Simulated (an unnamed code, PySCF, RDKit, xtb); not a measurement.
# Isomers of C5H9BOSi, a sample narrowed down, part 3 of 3

A sample of isomers of C5H9BOSi is drawn. Aim: find which of them has the lowest free energy at 298.15 K, then its properties. The sample is small against all isomers, and the most stable one of this formula need not be in it.

xtb, the unnamed code and PySCF; isolated molecules. The steps go on from the part before.

**15. NMR shieldings (GIAO PBE0/pcSseg-1)**

An in-house driver calls PySCF's response routines at GIAO PBE0/pcSseg-1; it has no typed input.

Output:

```text
coarse grid: 14808 points
cycle   1  E = -584.8485396511  dE =  8.312e-01  |g| = 6.101e-01  |ddm| = 3.683e+00
cycle   2  E = -584.7417242310  dE =  1.068e-01  |g| = 9.482e-01  |ddm| = 1.224e+00
cycle   3  E = -584.9224018911  dE = -1.807e-01  |g| = 1.530e-01  |ddm| = 8.334e-01
cycle   4  E = -584.9276676630  dE = -5.266e-03  |g| = 4.688e-02  |ddm| = 1.767e-01
cycle   5  E = -584.9281922051  dE = -5.245e-04  |g| = 1.898e-02  |ddm| = 5.359e-02
cycle   6  E = -584.9282711313  dE = -7.893e-05  |g| = 5.825e-03  |ddm| = 1.779e-02
cycle   7  E = -584.9282792332  dE = -8.102e-06  |g| = 9.291e-04  |ddm| = 5.484e-03
final grid: 138736 points
cycle   8  E = -584.9848268724  dE = -2.155e-05  |g| = 1.083e-02  |ddm| = 2.827e-02
cycle   9  E = -584.9847893547  dE =  3.752e-05  |g| = 1.775e-02  |ddm| = 1.954e-02
cycle  10  E = -584.9848510375  dE = -6.168e-05  |g| = 1.748e-03  |ddm| = 1.238e-02
cycle  11  E = -584.9848517461  dE = -7.086e-07  |g| = 2.696e-04  |ddm| = 1.628e-03
cycle  12  E = -584.9848517548  dE = -8.670e-09  |g| = 1.891e-04  |ddm| = 3.514e-04
cycle  13  E = -584.9848517639  dE = -9.113e-09  |g| = 3.104e-05  |ddm| = 1.710e-04
cycle  14  E = -584.9848517641  dE = -1.990e-10  |g| = 1.369e-05  |ddm| = 4.386e-05
converged SCF energy = -584.9848517641

GIAO shielding tensors (ppm)
atom      isotropic    diamagn.    paramagn.     s11        s22        s33       span
  0 C      121.714     246.821    -125.107     92.891     97.697    174.553     81.662
  1 C       40.660     262.140    -221.480    -87.162     46.839    162.304    249.466
  2 C       19.984     256.101    -236.116   -111.117     38.699    132.372    243.489
  3 C        1.019     254.251    -253.232   -134.779     20.202    117.635    252.414
  4 C       57.399     263.524    -206.125    -60.880     44.533    188.543    249.423
  5 B       55.364     190.230    -134.866     46.129     53.591     66.373     20.244
  6 O      158.616     388.895    -230.280    -34.137    165.647    344.338    378.475
  7 Si     422.396     880.841    -458.444    374.853    422.853    469.482     94.629
  8 H       26.915      27.941      -1.026     23.651     25.093     32.000      8.350
  9 H       26.916      28.112      -1.196     23.577     25.175     31.995      8.418
 10 H       26.756      32.345      -5.588     22.201     27.635     30.434      8.233
 11 H       25.021      29.598      -4.576     22.043     25.952     27.069      5.026
 12 H       24.313      28.983      -4.670     21.209     24.983     26.747      5.538
 13 H       23.805      31.967      -8.162     19.244     24.461     27.712      8.468
 14 H       26.715      29.487      -2.772     23.749     25.419     30.977      7.228
 15 H       26.718      29.351      -2.633     23.752     25.431     30.972      7.220
 16 H       26.817      29.443      -2.626     23.740     25.478     31.235      7.495
```

Isotropic shieldings, averaged over atoms that the bond graph makes equivalent (absolute, not shifts):

| atoms | shielding (ppm) |
| --- | --- |
| C1 | 121.7 |
| C2 | 40.7 |
| C3 | 20.0 |
| C4 | 1.0 |
| C5 | 57.4 |
| B6 | 55.4 |
| O7 | 158.6 |
| Si8 | 422.4 |
| H9, H10, H11 | 26.86 |
| H12 | 25.02 |
| H13 | 24.31 |
| H14 | 23.81 |
| H15, H16, H17 | 26.75 |

**16. The cation at the same geometry (PBE0/def2-SVPD)**

File input.yaml:

```yaml
crystal:
  periodic: [false, false, false]
  atoms:
    - {symbol: C, position_ang: [-0.599350, -2.221697, 0.875302]}
    - {symbol: C, position_ang: [-2.808116, 0.306846, -1.157313]}
    - {symbol: C, position_ang: [-2.325201, 1.473189, -1.654954]}
    - {symbol: C, position_ang: [-0.872101, 1.655731, -1.330713]}
    - {symbol: C, position_ang: [-0.326691, 0.629413, -0.607692]}
    - {symbol: B, position_ang: [-1.572493, -0.371123, -0.424168]}
    - {symbol: O, position_ang: [-1.661078, -1.564985, 0.203957]}
    - {symbol: Si, position_ang: [1.461190, 0.628915, -0.088371]}
    - {symbol: H, position_ang: [-0.415109, -3.201334, 0.388752]}
    - {symbol: H, position_ang: [-0.898691, -2.406005, 1.927157]}
    - {symbol: H, position_ang: [0.342295, -1.634643, 0.867981]}
    - {symbol: H, position_ang: [-3.846365, -0.034554, -1.273433]}
    - {symbol: H, position_ang: [-2.887734, 2.226322, -2.231750]}
    - {symbol: H, position_ang: [-0.324462, 2.555524, -1.665353]}
    - {symbol: H, position_ang: [1.612516, 0.568284, 1.413112]}
    - {symbol: H, position_ang: [2.206169, -0.565824, -0.634635]}
    - {symbol: H, position_ang: [2.141969, 1.879364, -0.583391]}
basis:
  gaussian: {orbitals: def2-SVPD}
total_charge: 1
magnetization: {spin_polarized: true, initial_magnetization: 1}
hamiltonian: {xc: pbe0}
```

Started as:

```
dft run input.yaml --threads 2 --pin off --max-ram 5220MiB --events-out events.jsonl --progress --plain --runs-dir runs
```

Output, shortened:

```text
Warning: RAYON_NUM_THREADS=2 ignored (pool sized by the plan → 2); use --threads N
[... 2 set-up lines as earlier in the session ...]
[...]
2010 factors; their error is unknown
[...]
mean field -15903.22989949 eV, -584.4329192098 hartree, gradient 3.5e-5 eV, S^2 0.761645; 0 other end points of the search recorded, 0 dependent functions left out
reference -15903.22994318 eV, -584.4329208156 hartree; 33, 32 occupied and 206, 207 virtual orbitals, 2010 factors
Total energy: -15903.22994318 eV, -584.4329208156 hartree
```

Wall time 21 s (2 threads of Arm Neoverse V1, shared host); peak memory 1.1 GiB.

Difference from the parent: 8.40 eV.

**17. The anion at the same geometry (PBE0/def2-SVPD)**

File input.yaml:

```yaml
crystal:
  periodic: [false, false, false]
  atoms:
    - symbol: C
      position_ang: [-0.599350, -2.221697, 0.875302]
    - symbol: C
      position_ang: [-2.808116, 0.306846, -1.157313]
    - symbol: C
      position_ang: [-2.325201, 1.473189, -1.654954]
    - symbol: C
      position_ang: [-0.872101, 1.655731, -1.330713]
    - symbol: C
      position_ang: [-0.326691, 0.629413, -0.607692]
    - symbol: B
      position_ang: [-1.572493, -0.371123, -0.424168]
    - symbol: O
      position_ang: [-1.661078, -1.564985, 0.203957]
    - symbol: Si
      position_ang: [1.461190, 0.628915, -0.088371]
    - symbol: H
      position_ang: [-0.415109, -3.201334, 0.388752]
    - symbol: H
      position_ang: [-0.898691, -2.406005, 1.927157]
    - symbol: H
      position_ang: [0.342295, -1.634643, 0.867981]
    - symbol: H
      position_ang: [-3.846365, -0.034554, -1.273433]
    - symbol: H
      position_ang: [-2.887734, 2.226322, -2.231750]
    - symbol: H
      position_ang: [-0.324462, 2.555524, -1.665353]
    - symbol: H
      position_ang: [1.612516, 0.568284, 1.413112]
    - symbol: H
      position_ang: [2.206169, -0.565824, -0.634635]
    - symbol: H
      position_ang: [2.141969, 1.879364, -0.583391]
basis:
  gaussian: {orbitals: def2-SVPD}
total_charge: -1
magnetization: {spin_polarized: true, initial_magnetization: 1}
hamiltonian: {xc: pbe0}
scf: {lower_state_search: off}
```

Started as:

```
dft run input.yaml --threads 2 --pin off --max-ram 5220MiB --events-out events.jsonl --progress --plain --runs-dir runs
```

Output, shortened:

```text
Warning: RAYON_NUM_THREADS=2 ignored (pool sized by the plan → 2); use --threads N
[... 2 set-up lines as earlier in the session ...]
[...]
2010 factors; their error is unknown
[...]
mean field -15912.39242868 eV, -584.7696359472 hartree, gradient 8.0e-6 eV, S^2 0.754018; 0 other end points of the search recorded, 0 dependent functions left out
reference -15912.39247568 eV, -584.7696376741 hartree; 34, 33 occupied and 205, 206 virtual orbitals, 2010 factors
Total energy: -15912.39247568 eV, -584.7696376741 hartree
Checks for a lower state left out: stability, starts, cluster_reference, orbital_swaps, neighbouring_geometries, increment
```

Run time: 15 s. Hardware: 2 threads of Arm Neoverse V1, shared host; peak memory 0.96 GiB.

Parent less the species with the added electron: 0.76 eV.

**18. The triplet at the same geometry (PBE0/def2-SVPD)**

File input.yaml:

```yaml
crystal:
  periodic: [false, false, false]
  atoms:
    - {symbol: C, position_ang: [-0.599350, -2.221697, 0.875302]}
    - {symbol: C, position_ang: [-2.808116, 0.306846, -1.157313]}
    - {symbol: C, position_ang: [-2.325201, 1.473189, -1.654954]}
    - {symbol: C, position_ang: [-0.872101, 1.655731, -1.330713]}
    - {symbol: C, position_ang: [-0.326691, 0.629413, -0.607692]}
    - {symbol: B, position_ang: [-1.572493, -0.371123, -0.424168]}
    - {symbol: O, position_ang: [-1.661078, -1.564985, 0.203957]}
    - {symbol: Si, position_ang: [1.461190, 0.628915, -0.088371]}
    - {symbol: H, position_ang: [-0.415109, -3.201334, 0.388752]}
    - {symbol: H, position_ang: [-0.898691, -2.406005, 1.927157]}
    - {symbol: H, position_ang: [0.342295, -1.634643, 0.867981]}
    - {symbol: H, position_ang: [-3.846365, -0.034554, -1.273433]}
    - {symbol: H, position_ang: [-2.887734, 2.226322, -2.231750]}
    - {symbol: H, position_ang: [-0.324462, 2.555524, -1.665353]}
    - {symbol: H, position_ang: [1.612516, 0.568284, 1.413112]}
    - {symbol: H, position_ang: [2.206169, -0.565824, -0.634635]}
    - {symbol: H, position_ang: [2.141969, 1.879364, -0.583391]}
basis:
  gaussian:
    orbitals: def2-SVPD
total_charge: 0
magnetization:
  spin_polarized: true
  initial_magnetization: 2
hamiltonian:
  xc: {name: PBE0}
```

Started as:

```
dft run input.yaml --threads 2 --pin off --max-ram 5220MiB --events-out events.jsonl --progress --plain --runs-dir runs
```

Output, shortened:

```text
Warning: RAYON_NUM_THREADS=2 ignored (pool sized by the plan → 2); use --threads N
[... 2 set-up lines as earlier in the session ...]
[...]
2010 factors; their error is unknown
[...]
mean field -15909.73354850 eV, -584.6719239026 hartree, gradient 5.6e-5 eV, S^2 2.007123; 2 other end points of the search recorded, 0 dependent functions left out
reference -15909.73359233 eV, -584.6719255134 hartree; 34, 32 occupied and 205, 207 virtual orbitals, 2010 factors
Total energy: -15909.73359233 eV, -584.6719255134 hartree
```

Run time: 27 s. Hardware: 2 threads of Arm Neoverse V1, shared host; peak memory 1.1 GiB.

It lies 1.90 eV above the singlet.

**19. Outcome**

This closing draws on all 3 parts.

| quantity | value |
| --- | --- |
| lowest structure found | COB1C=CC=C1[SiH3], singlet |
| next finalist | COB1C=CC([SiH3])=C1, singlet, 1.8 kcal/mol higher in G |
| share at equilibrium, among the finalists | 95.4 % |
| funnel | 20 starts, 18 minima at GFN2-xTB from these starts (21 with those found later), 19 screening runs, 3 relaxed, 3 ranked |
| dipole moment (PBE0/def2-SVPD) | 0.25 D |
| HOMO energy (PBE0/def2-SVPD) | -6.63 eV |
| LUMO energy (PBE0/def2-SVPD) | -2.44 eV |
| HOMO–LUMO gap (PBE0/def2-SVPD) | 4.19 eV |
| lowest excitation (TD-PBE0/def2-SVPD) | 3.09 eV (f = 0.032) |
| strongest of the states computed, same level | 5.70 eV (f = 0.124) |
| lowest triplet excitation, same level, Tamm-Dancoff | 1.81 eV |
| vertical ionisation energy | 8.40 eV |
| vertical electron affinity | 0.76 eV |
| vertical triplet less singlet | +1.90 eV |

**Reading.** The search ends on `COB1C=CC=C1[SiH3]`. The margin, 1.8 kcal/mol, is modest. GFN2-xTB, r2SCAN-D4/def2-SVP, PBE-D3(BJ)/def2-SVP, HF/def2-SVP and MP2/def2-SVP already put its bonding pattern lowest among the structures in one piece; HF/STO-3G favours the singlet COB1C=CC([SiH3])=C1. 2 minima inside the window were never screened. The search is not exhaustive (a finite list of starts, one conformer a finalist), so a lower isomer can't be ruled out. Only 10 drawn patterns were tried, so whole families of isomers are missing, and the result ranks this sample alone.
